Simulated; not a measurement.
I need energies of removing a hydrogen of CH₅BClN, SMILES CB(N)Cl. Use the program, Python API. Settings (for the species named): r2SCAN, def2-SVPD basis, multiplicity 1.

```xyz
9

C     0.1400    0.9985   -0.6455
B    -0.2924   -0.3996   -0.1074
N    -0.0569   -0.7506    1.3370
Cl   -1.0002   -1.6148   -1.2429
H     0.8227    0.9334   -1.5048
H     0.5421    1.6694    0.1514
H    -0.7957    1.5513   -1.0270
H    -0.2862   -1.7245    1.4913
H     1.0151   -0.7096    1.5308
```

`ch5bcln.py`:
```python
import dft

config = {
    'basis_set': 'def2-SVPD',
    'functional': 'r2scan',
}


def single_point(molecule, charge=0, unpaired=0):
    calc = (
        molecule.calculation()
        .basis(gaussian=config['basis_set'])
        .functional(config['functional'])
    )
    if charge:
        calc = calc.charge(charge)
    if unpaired:
        calc = calc.spin('collinear', total=unpaired)
    return calc.run(threads=1).report['free_energy_ev']

GEOMETRY = '''
C     0.14000    0.99850   -0.64550
B    -0.29240   -0.39960   -0.10740
N    -0.05690   -0.75060    1.33700
Cl   -1.00020   -1.61480   -1.24290
H     0.82270    0.93340   -1.50480
H     0.54210    1.66940    0.15140
H    -0.79570    1.55130   -1.02700
H    -0.28620   -1.72450    1.49130
H     1.01510   -0.70960    1.53080
'''

def without(molecule, index):
    rest = dft.Crystal.molecule()
    for i, site in enumerate(molecule.cartesian_sites):
        if i != index:
            rest = rest.atom(site.symbol, site.position_ang)
    return rest


def main() -> None:
    mol = dft.Crystal.molecule()
    for line in GEOMETRY.strip().splitlines():
        symbol, *xyz = line.split()
        mol = mol.atom(symbol, [float(v) for v in xyz])

    whole = single_point(mol, 0)
    hydrogen = single_point(dft.Crystal.molecule().atom('H', (0, 0, 0)), 0, 1)
    print(f'E(molecule) = {whole:.5f} eV, E(H) = {hydrogen:.5f} eV')
    for index in [6, 8]:
        radical = single_point(without(mol, index), 0, 1)
        print(f'H{index}: homolysis {23.060548 * (radical + hydrogen - whole):.1f} kcal/mol')


if __name__ == '__main__':
    main()
```

```console
$ python ch5bcln.py
E(molecule) = -15801.01641 eV, E(H) = -13.58417 eV
H6: homolysis 106.4 kcal/mol
H8: homolysis 117.3 kcal/mol
```

What to keep in mind:
- Total energies depend on the basis set; only differences at equal settings carry meaning.
- The geometry is a force-field or estimated start, not a minimum of this method, and the basis set is short of its limit. All parts are taken at fixed geometry, without zero-point energy.
- Hardware and time: 56 s on 1 thread of Arm Neoverse V1, with other jobs on the host, peak memory 0.36 GiB.
